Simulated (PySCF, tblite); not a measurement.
**C5H11BF3P: geometry, infrared bands and NMR shifts**

What infrared bands and NMR shifts should C5H11BF3P (`C[P+](C)(C1CC1)[B-](F)(F)F`) show?

Computed with tblite 0.8.0 and PySCF 2.14.0, with density-fitted response routines of our own, on a single molecule in the gas phase. Atoms are numbered from 0 throughout.

### Step 1. The starting structure

21 atoms, charge 0, multiplicity 1; geometry from: force field or distance geometry start.

Bonds of the start (Å): C0–P1 1.82, P1–C2 1.83, P1–C3 1.79, C3–C4 1.48, C4–C5 1.50, P1–B6 1.86, B6–F7 1.46, B6–F8 1.42, B6–F9 1.47, C5–C3 1.49, C0–H10 1.10, C0–H11 1.11, C0–H12 1.11, C2–H13 1.12, C2–H14 1.12, C2–H15 1.10, C3–H16 1.13, C4–H17 1.09, C4–H18 1.10, C5–H19 1.11, C5–H20 1.13.

### Step 2. Geometry optimisation with GFN2-xTB

Job settings and geometry (Å):

```
{"job": {"kind": "relax", "xc": "GFN2-xTB", "basis": "xTB"}, "charge": 0, "multiplicity": 1}
C     -1.875100    -1.144000    -0.489400
P     -0.594400     0.036400     0.025300
C     -0.931000     0.466800     1.770500
C      0.953800    -0.865800    -0.035200
C      2.060300    -0.498600    -0.943800
C      2.219400    -0.323000     0.536600
B     -0.660000     1.599200    -0.983700
F     -1.992500     1.796500    -1.536600
F      0.260700     1.689800    -2.065900
F     -0.471700     2.720500    -0.049900
H     -1.449600    -2.020200    -0.996200
H     -2.436800    -1.478000     0.411600
H     -2.583900    -0.604700    -1.149200
H     -1.985500     0.153200     1.969800
H     -0.885200     1.586000     1.827100
H     -0.216600     0.003700     2.460500
H      0.820800    -1.961100     0.193500
H      2.122100     0.448300    -1.474700
H      2.535400    -1.333000    -1.472700
H      2.985700    -0.959700     1.018500
H      2.115100     0.704800     0.983500
```

Started as:

```console
$ OMP_NUM_THREADS=1 python probes_run.py task.json out
```

The driver reads the jobs from task.json and runs them one after another.

**Question.** This job is followed by: GFN2-xTB harmonic vibrations, gas phase; GIAO PBE0/pcSseg-1 NMR shielding, non-relativistic, gas phase. What will the session give for the following? strongest single infrared mode (GFN2-xTB); zero-point energy (GFN2-xTB); ¹³C shifts against TMS (PBE0/pcSseg-1, means over atoms taken as alike); ¹H shifts against TMS (PBE0/pcSseg-1, means over atoms taken as alike); ³¹P shifts against H3PO4 (PBE0/pcSseg-1); ¹¹B shifts against BF3·OEt2 (PBE0/pcSseg-1); ¹⁹F shifts against CFCl3 (PBE0/pcSseg-1, means over atoms taken as alike).

**Answer**, as computed:

```
                                                                 quantity                       value
                                strongest single infrared mode (GFN2-xTB)        791 cm⁻¹, 388 km/mol
                                             zero-point energy (GFN2-xTB)               98.0 kcal/mol
  ¹³C shifts against TMS (PBE0/pcSseg-1, means over atoms taken as alike)          10.3, 8.8, 5.4 ppm
   ¹H shifts against TMS (PBE0/pcSseg-1, means over atoms taken as alike)  1.35, 1.05, 0.80, 0.46 ppm
                                 ³¹P shifts against H3PO4 (PBE0/pcSseg-1)                   -39.2 ppm
                              ¹¹B shifts against BF3·OEt2 (PBE0/pcSseg-1)                    -2.0 ppm
¹⁹F shifts against CFCl3 (PBE0/pcSseg-1, means over atoms taken as alike)                  -144.9 ppm
```

**Reading.** Over 141 steps the energy fell by 0.988 eV; of the close pairs, P1–B6 changed most, 1.861 to 2.080 Å. No mode is imaginary among the 57: a minimum at this level. The strongest single mode, at 791 cm⁻¹, has its largest shares on B6, F7, F9 and F8 (the list is cut at 4 atoms). Unscaled tight-binding wavenumbers are off by several per cent, some by more. Its intensities can rank the bands wrongly. At PBE0/pcSseg-1: Shielding is most anisotropic at F7, F8, F9 (span 95 ppm, paramagnetic term -154 ppm).

One of the runs behind this, the PBE0/pcSseg-1 NMR shielding run (21 atoms in its input), needed 2.3 min of wall time on one thread (processor not recorded).
